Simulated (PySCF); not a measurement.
# C₃H₄BBrF₂: core binding energies at several levels of theory, part 2 of 4

PySCF 2.14.0. Atoms count from 0. The steps go on from the part before.

## (5) X-ray photoelectron lines: PBE0, X2C

What the job is given:

```
{"job": {"kind": "xps", "xc": "PBE0"}, "charge": 0, "multiplicity": 1}
B      2.085702     0.527657     0.498242
C      0.658798     0.485866    -0.076606
F      0.333363     1.460244    -0.957204
C     -0.330131    -0.412555     0.166167
Br    -0.125713    -1.838766     1.352718
C     -1.685065    -0.309784    -0.466810
F     -2.170946    -1.532341    -0.819044
H      2.844598     1.367719     0.086164
H      2.425532    -0.264773     1.334721
H     -1.617667     0.334458    -1.356565
H     -2.381587     0.158044     0.254023
```

Level: delta-SCF UKS PBE0, pcX-2 on the ionised atom, pcseg-1 elsewhere, spin-free X2C.

What it wrote:

```text
ground state, core basis on atom 0 (B), 162 functions
  cycle   1  E = -2939.28385941  |g| = 5.66e-01
  cycle   2  E = -2939.17150647  |g| = 9.50e-01
  cycle   3  E = -2939.34566469  |g| = 1.08e-01
  cycle   4  E = -2939.34752932  |g| = 6.40e-02
  cycle   5  E = -2939.34849472  |g| = 9.84e-03
  cycle   6  E = -2939.34851963  |g| = 3.82e-03
  cycle   7  E = -2939.34852314  |g| = 9.50e-04
  cycle   8  E = -2939.34852504  |g| = 1.99e-04
  E(ground) = -2939.35102595 Eh
hole in B 1s of atom 0
  cycle   1  E = -2931.73128259  |g| = 1.16e+00
  cycle   2  E = -2930.53900552  |g| = 1.67e+00
  cycle   3  E = -2932.00869226  |g| = 4.45e-01
  cycle   4  E = -2932.13067643  |g| = 2.36e-01
  cycle   5  E = -2932.16346945  |g| = 7.93e-02
  cycle   6  E = -2932.16671282  |g| = 4.67e-02
  cycle   7  E = -2932.16861878  |g| = 1.81e-02
  cycle   8  E = -2932.16949417  |g| = 1.57e-02
  cycle   9  E = -2932.17063128  |g| = 1.19e-02
  cycle  10  E = -2932.17131044  |g| = 9.41e-03
  cycle  11  E = -2932.17138128  |g| = 3.70e-03
  cycle  12  E = -2932.17138148  |g| = 1.61e-03
  cycle  13  E = -2932.17139326  |g| = 3.69e-04
  E(ion) = -2932.17389015 Eh   <S^2> = 1.1479   hole on atom = 1.000   binding energy = 195.300 eV
ground state, core basis on atom 1 (C), 162 functions
  cycle   1  E = -2939.36082346  |g| = 6.11e-02
  cycle   2  E = -2939.36075304  |g| = 2.91e-02
  cycle   3  E = -2939.36078908  |g| = 2.59e-02
  cycle   4  E = -2939.36094295  |g| = 2.43e-03
  cycle   5  E = -2939.36094363  |g| = 8.57e-04
  cycle   6  E = -2939.36094592  |g| = 1.71e-04
  E(ground) = -2939.36358096 Eh
hole in C 1s of atom 1
  cycle   1  E = -2928.04580440  |g| = 1.52e+00
  cycle   2  E = -2925.82209734  |g| = 2.42e+00
  cycle   3  E = -2928.39397533  |g| = 6.32e-01
  cycle   4  E = -2928.58452447  |g| = 3.14e-01
  cycle   5  E = -2928.61797027  |g| = 1.10e-01
  cycle   6  E = -2928.62226069  |g| = 1.67e-02
  cycle   7  E = -2928.62239768  |g| = 7.83e-03
  cycle   8  E = -2928.62243612  |g| = 4.00e-03
  cycle   9  E = -2928.62244979  |g| = 1.53e-03
  cycle  10  E = -2928.62245428  |g| = 6.26e-04
  cycle  11  E = -2928.62245601  |g| = 3.71e-04
  E(ion) = -2928.62512446 Eh   <S^2> = 0.7764   hole on atom = 1.000   binding energy = 292.208 eV
ground state, core basis on atom 2 (F), 162 functions
  cycle   1  E = -2939.40622149  |g| = 1.11e-01
  cycle   2  E = -2939.40593823  |g| = 5.84e-02
  cycle   3  E = -2939.40602161  |g| = 5.32e-02
  cycle   4  E = -2939.40644161  |g| = 5.99e-03
  cycle   5  E = -2939.40644853  |g| = 8.16e-04
  cycle   6  E = -2939.40645103  |g| = 1.38e-04
  E(ground) = -2939.40870088 Eh
hole in F 1s of atom 2
  cycle   1  E = -2913.05519197  |g| = 2.60e+00
  cycle   2  E = -2912.84409338  |g| = 2.17e+00
  cycle   3  E = -2913.83231234  |g| = 5.12e-01
  cycle   4  E = -2913.89191686  |g| = 3.85e-01
  cycle   5  E = -2913.97163747  |g| = 3.14e-02
  cycle   6  E = -2913.97199425  |g| = 1.38e-02
  cycle   7  E = -2913.97208633  |g| = 4.40e-03
  cycle   8  E = -2913.97209691  |g| = 1.90e-03
  cycle   9  E = -2913.97209938  |g| = 4.55e-04
  E(ion) = -2913.97439069 Eh   <S^2> = 0.7555   hole on atom = 1.000   binding energy = 692.103 eV
ground state, core basis on atom 3 (C), 162 functions
  cycle   1  E = -2939.36138943  |g| = 8.78e-02
  cycle   2  E = -2939.35989048  |g| = 1.10e-01
  cycle   3  E = -2939.36204332  |g| = 2.47e-02
  cycle   4  E = -2939.36213469  |g| = 1.47e-02
  cycle   5  E = -2939.36218651  |g| = 5.05e-04
  cycle   6  E = -2939.36218600  |g| = 1.96e-04
  E(ground) = -2939.36478310 Eh
hole in C 1s of atom 3
  cycle   1  E = -2928.04116869  |g| = 1.53e+00
  cycle   2  E = -2926.88375892  |g| = 2.17e+00
  cycle   3  E = -2928.54565046  |g| = 4.55e-01
  cycle   4  E = -2928.60556768  |g| = 2.72e-01
  cycle   5  E = -2928.62983903  |g| = 7.38e-02
  cycle   6  E = -2928.63219074  |g| = 1.39e-02
  cycle   7  E = -2928.63234413  |g| = 8.07e-03
  cycle   8  E = -2928.63244605  |g| = 4.32e-03
  cycle   9  E = -2928.63253591  |g| = 2.52e-03
  cycle  10  E = -2928.63257128  |g| = 1.80e-03
  cycle  11  E = -2928.63257532  |g| = 5.77e-04
  cycle  12  E = -2928.63257571  |g| = 2.66e-04
  E(ion) = -2928.63518944 Eh   <S^2> = 0.8161   hole on atom = 1.000   binding energy = 291.967 eV
ground state, core basis on atom 5 (C), 162 functions
  cycle   1  E = -2939.35978913  |g| = 6.44e-02
  cycle   2  E = -2939.35958426  |g| = 4.24e-02
  cycle   3  E = -2939.35975972  |g| = 3.11e-02
  cycle   4  E = -2939.35998402  |g| = 9.03e-03
  cycle   5  E = -2939.36000185  |g| = 8.45e-04
  cycle   6  E = -2939.36000153  |g| = 1.70e-04
  E(ground) = -2939.36248271 Eh
hole in C 1s of atom 5
  cycle   1  E = -2928.03244868  |g| = 1.51e+00
  cycle   2  E = -2925.71612754  |g| = 2.46e+00
  cycle   3  E = -2928.36531540  |g| = 6.77e-01
  cycle   4  E = -2928.52730088  |g| = 3.74e-01
  cycle   5  E = -2928.57539056  |g| = 1.00e-01
  cycle   6  E = -2928.57862717  |g| = 6.58e-02
  cycle   7  E = -2928.58058316  |g| = 8.99e-03
  cycle   8  E = -2928.58061495  |g| = 3.45e-03
  cycle   9  E = -2928.58062477  |g| = 1.94e-03
  cycle  10  E = -2928.58062857  |g| = 7.11e-04
  cycle  11  E = -2928.58062930  |g| = 3.03e-04
  E(ion) = -2928.58315026 Eh   <S^2> = 0.7646   hole on atom = 1.000   binding energy = 293.321 eV
ground state, core basis on atom 6 (F), 162 functions
  cycle   1  E = -2939.40685575  |g| = 1.10e-01
  cycle   2  E = -2939.40667803  |g| = 4.89e-02
  cycle   3  E = -2939.40667985  |g| = 4.83e-02
  cycle   4  E = -2939.40702120  |g| = 5.02e-03
  cycle   5  E = -2939.40702991  |g| = 7.69e-04
  cycle   6  E = -2939.40702814  |g| = 1.78e-04
  E(ground) = -2939.40949511 Eh
hole in F 1s of atom 6
  cycle   1  E = -2913.07340512  |g| = 2.59e+00
  cycle   2  E = -2912.66139980  |g| = 2.25e+00
  cycle   3  E = -2913.77681926  |g| = 6.33e-01
  cycle   4  E = -2913.89775160  |g| = 3.83e-01
  cycle   5  E = -2913.96618404  |g| = 1.34e-01
  cycle   6  E = -2913.97493690  |g| = 3.93e-02
  cycle   7  E = -2913.97560310  |g| = 1.10e-02
  cycle   8  E = -2913.97566383  |g| = 2.56e-03
  cycle   9  E = -2913.97566640  |g| = 9.20e-04
  cycle  10  E = -2913.97566813  |g| = 3.73e-04
  E(ion) = -2913.97823687 Eh   <S^2> = 0.7557   hole on atom = 1.000   binding energy = 692.020 eV
```

It took 78 s on 1 thread of Arm Neoverse V1, shared host; peak memory 0.65 GiB.

The holes in one table. −ε is the ground-state orbital energy:

| hole | stands for | environment | ΔSCF (eV) | −ε (eV) | ⟨S²⟩ |
| --- | --- | --- | --- | --- | --- |
| B1s on B0 | B0 | boron bonded to C, 2 H | 195.30 (doubtful) | 185.2 | 1.148 |
| C1s on C1 | C1 | fully substituted alkene carbon bonded to F | 292.21 | 280.9 | 0.776 |
| F1s on F2 | F2 | vinylic fluorine | 692.10 | 675.3 | 0.756 |
| C1s on C3 | C3 | fully substituted alkene carbon bonded to Br | 291.97 | 281.1 | 0.816 |
| C1s on C5 | C5 | allylic sp3 CH2 bonded to F | 293.32 | 281.3 | 0.765 |
| F1s on F6 | F6 | fluorine on an sp3 carbon | 692.02 | 674.8 | 0.756 |

Doubtful: the ion did not converge, its hole moved, or its ⟨S²⟩ is well above 0.75.

## (6) X-ray photoelectron lines: PBE, X2C

The job, as its differences from that of step 5:

```diff
@@ -1,2 +1,2 @@
-{"job": {"kind": "xps", "xc": "PBE0"}, "charge": 0, "multiplicity": 1}
+{"job": {"kind": "xps", "xc": "PBE"}, "charge": 0, "multiplicity": 1}
 B      2.085702     0.527657     0.498242
```

Level: delta-SCF UKS PBE, pcX-2 on the ionised atom, pcseg-1 elsewhere, spin-free X2C.

What it wrote:

```text
ground state, core basis on atom 0 (B), 162 functions
  cycle   1  E = -2939.20496854  |g| = 5.26e-01
  cycle   2  E = -2938.98753535  |g| = 1.16e+00
  cycle   3  E = -2939.24478276  |g| = 2.51e-01
  cycle   4  E = -2939.25858779  |g| = 1.07e-01
  cycle   5  E = -2939.26125313  |g| = 3.17e-02
  cycle   6  E = -2939.26152285  |g| = 1.20e-02
  cycle   7  E = -2939.26156117  |g| = 3.24e-03
  cycle   8  E = -2939.26156329  |g| = 6.50e-04
  cycle   9  E = -2939.26156414  |g| = 1.63e-04
  E(ground) = -2939.26510359 Eh
hole in B 1s of atom 0
  cycle   1  E = -2931.66096422  |g| = 1.17e+00
  cycle   2  E = -2928.81831258  |g| = 2.32e+00
  cycle   3  E = -2931.81372099  |g| = 8.01e-01
  cycle   4  E = -2932.07825078  |g| = 2.39e-01
  cycle   5  E = -2932.06457112  |g| = 2.55e-01
  cycle   6  E = -2932.10363716  |g| = 6.50e-02
  cycle   7  E = -2932.10544440  |g| = 4.18e-02
  cycle   8  E = -2932.10660152  |g| = 1.63e-02
  cycle   9  E = -2932.10677397  |g| = 1.04e-02
  cycle  10  E = -2932.10687050  |g| = 8.25e-03
  cycle  11  E = -2932.10692890  |g| = 3.90e-03
  cycle  12  E = -2932.10694143  |g| = 9.70e-04
  cycle  13  E = -2932.10694208  |g| = 6.67e-04
  cycle  14  E = -2932.10694057  |g| = 1.93e-04
  E(ion) = -2932.11047782 Eh   <S^2> = 1.0338   hole on atom = 1.000   binding energy = 194.687 eV
ground state, core basis on atom 1 (C), 162 functions
  cycle   1  E = -2939.27257308  |g| = 7.58e-02
  cycle   2  E = -2939.27205945  |g| = 5.30e-02
  cycle   3  E = -2939.27188158  |g| = 5.70e-02
  cycle   4  E = -2939.27264271  |g| = 1.89e-02
  cycle   5  E = -2939.27274111  |g| = 2.29e-03
  cycle   6  E = -2939.27274183  |g| = 4.87e-04
  E(ground) = -2939.27643641 Eh
hole in C 1s of atom 1
  cycle   1  E = -2927.97649236  |g| = 1.53e+00
  cycle   2  E = -2922.66045824  |g| = 3.24e+00
  cycle   3  E = -2927.16785706  |g| = 1.75e+00
  cycle   4  E = -2928.37123683  |g| = 6.49e-01
  cycle   5  E = -2928.34901353  |g| = 6.23e-01
  cycle   6  E = -2928.53492330  |g| = 2.00e-01
  cycle   7  E = -2928.55184506  |g| = 5.58e-02
  cycle   8  E = -2928.55337625  |g| = 1.78e-02
  cycle   9  E = -2928.55359866  |g| = 5.23e-03
  cycle  10  E = -2928.55360681  |g| = 1.74e-03
  cycle  11  E = -2928.55360934  |g| = 4.29e-04
  E(ion) = -2928.55734592 Eh   <S^2> = 0.7681   hole on atom = 1.000   binding energy = 291.681 eV
ground state, core basis on atom 2 (F), 162 functions
  cycle   1  E = -2939.31801913  |g| = 1.40e-01
  cycle   2  E = -2939.31660981  |g| = 1.05e-01
  cycle   3  E = -2939.31619210  |g| = 1.10e-01
  cycle   4  E = -2939.31802713  |g| = 3.45e-02
  cycle   5  E = -2939.31836412  |g| = 1.52e-03
  cycle   6  E = -2939.31836781  |g| = 7.15e-04
  cycle   7  E = -2939.31836416  |g| = 2.35e-04
  E(ground) = -2939.32155201 Eh
hole in F 1s of atom 2
  cycle   1  E = -2912.97352820  |g| = 2.62e+00
  cycle   2  E = -2910.28493135  |g| = 3.00e+00
  cycle   3  E = -2912.51586190  |g| = 1.40e+00
  cycle   4  E = -2913.77712733  |g| = 4.90e-01
  cycle   5  E = -2913.84479499  |g| = 3.13e-01
  cycle   6  E = -2913.87987011  |g| = 1.65e-01
  cycle   7  E = -2913.89411442  |g| = 4.00e-02
  cycle   8  E = -2913.89474281  |g| = 1.27e-02
  cycle   9  E = -2913.89480477  |g| = 3.00e-03
  cycle  10  E = -2913.89480972  |g| = 8.73e-04
  cycle  11  E = -2913.89481035  |g| = 1.82e-04
  E(ion) = -2913.89804988 Eh   <S^2> = 0.7545   hole on atom = 1.000   binding energy = 691.809 eV
ground state, core basis on atom 3 (C), 162 functions
  cycle   1  E = -2939.27253934  |g| = 9.52e-02
  cycle   2  E = -2939.26747995  |g| = 1.62e-01
  cycle   3  E = -2939.27235069  |g| = 5.92e-02
  cycle   4  E = -2939.27295136  |g| = 3.85e-02
  cycle   5  E = -2939.27333088  |g| = 1.56e-03
  cycle   6  E = -2939.27333166  |g| = 8.41e-04
  cycle   7  E = -2939.27332889  |g| = 1.87e-04
  E(ground) = -2939.27698379 Eh
hole in C 1s of atom 3
  cycle   1  E = -2927.97263911  |g| = 1.54e+00
  cycle   2  E = -2925.00720731  |g| = 2.90e+00
  cycle   3  E = -2928.00171604  |g| = 8.60e-01
  cycle   4  E = -2928.22014195  |g| = 7.40e-01
  cycle   5  E = -2928.54810506  |g| = 1.52e-01
  cycle   6  E = -2928.55779845  |g| = 1.22e-01
  cycle   7  E = -2928.56219629  |g| = 4.66e-02
  cycle   8  E = -2928.56301115  |g| = 1.40e-02
  cycle   9  E = -2928.56311404  |g| = 6.81e-03
  cycle  10  E = -2928.56313461  |g| = 1.50e-03
  cycle  11  E = -2928.56313883  |g| = 9.57e-04
  cycle  12  E = -2928.56313995  |g| = 4.44e-04
  E(ion) = -2928.56681007 Eh   <S^2> = 0.7837   hole on atom = 1.000   binding energy = 291.439 eV
ground state, core basis on atom 5 (C), 162 functions
  cycle   1  E = -2939.27196256  |g| = 7.98e-02
  cycle   2  E = -2939.27097035  |g| = 7.36e-02
  cycle   3  E = -2939.27107333  |g| = 6.55e-02
  cycle   4  E = -2939.27199566  |g| = 3.10e-02
  cycle   5  E = -2939.27224717  |g| = 2.52e-03
  cycle   6  E = -2939.27224634  |g| = 5.61e-04
  cycle   7  E = -2939.27224959  |g| = 1.19e-04
  E(ground) = -2939.27575400 Eh
hole in C 1s of atom 5
  cycle   1  E = -2927.96135818  |g| = 1.52e+00
  cycle   2  E = -2923.39498652  |g| = 3.13e+00
  cycle   3  E = -2925.30194387  |g| = 2.09e+00
  cycle   4  E = -2928.36834132  |g| = 6.18e-01
  cycle   5  E = -2928.43235915  |g| = 4.00e-01
  cycle   6  E = -2928.47840590  |g| = 2.61e-01
  cycle   7  E = -2928.51087782  |g| = 5.35e-02
  cycle   8  E = -2928.51195824  |g| = 3.05e-02
  cycle   9  E = -2928.51250807  |g| = 6.21e-03
  cycle  10  E = -2928.51253041  |g| = 1.63e-03
  cycle  11  E = -2928.51252983  |g| = 1.01e-03
  cycle  12  E = -2928.51253078  |g| = 2.39e-04
  E(ion) = -2928.51608714 Eh   <S^2> = 0.7617   hole on atom = 1.000   binding energy = 292.785 eV
ground state, core basis on atom 6 (F), 162 functions
  cycle   1  E = -2939.31902256  |g| = 1.38e-01
  cycle   2  E = -2939.31831048  |g| = 8.05e-02
  cycle   3  E = -2939.31796449  |g| = 9.26e-02
  cycle   4  E = -2939.31920910  |g| = 1.46e-02
  cycle   5  E = -2939.31926485  |g| = 1.94e-03
  cycle   6  E = -2939.31926836  |g| = 9.73e-04
  cycle   7  E = -2939.31926827  |g| = 1.39e-04
  E(ground) = -2939.32274035 Eh
hole in F 1s of atom 6
  cycle   1  E = -2912.99159250  |g| = 2.61e+00
  cycle   2  E = -2911.45068968  |g| = 2.76e+00
  cycle   3  E = -2913.13276160  |g| = 1.13e+00
  cycle   4  E = -2913.67602028  |g| = 6.44e-01
  cycle   5  E = -2913.79198161  |g| = 4.28e-01
  cycle   6  E = -2913.89270526  |g| = 1.03e-01
  cycle   7  E = -2913.89743570  |g| = 2.68e-02
  cycle   8  E = -2913.89761993  |g| = 1.44e-02
  cycle   9  E = -2913.89768451  |g| = 2.03e-03
  cycle  10  E = -2913.89769101  |g| = 8.35e-04
  cycle  11  E = -2913.89769313  |g| = 2.69e-04
  E(ion) = -2913.90128376 Eh   <S^2> = 0.7547   hole on atom = 1.000   binding energy = 691.753 eV
```

It took 32 s on 1 thread of Arm Neoverse V1, shared host; peak memory 0.54 GiB.

The holes in one table. −ε is the ground-state orbital energy:

| hole | stands for | environment | ΔSCF (eV) | −ε (eV) | ⟨S²⟩ |
| --- | --- | --- | --- | --- | --- |
| B1s on B0 | B0 | boron bonded to C, 2 H | 194.69 (doubtful) | 177.5 | 1.034 |
| C1s on C1 | C1 | fully substituted alkene carbon bonded to F | 291.68 | 271.5 | 0.768 |
| F1s on F2 | F2 | vinylic fluorine | 691.81 | 661.2 | 0.754 |
| C1s on C3 | C3 | fully substituted alkene carbon bonded to Br | 291.44 | 271.6 | 0.784 |
| C1s on C5 | C5 | allylic sp3 CH2 bonded to F | 292.79 | 271.9 | 0.762 |
| F1s on F6 | F6 | fluorine on an sp3 carbon | 691.75 | 660.8 | 0.755 |

Doubtful: the ion did not converge, its hole moved, or its ⟨S²⟩ is well above 0.75.

(Part 2 of 4 ends here.)
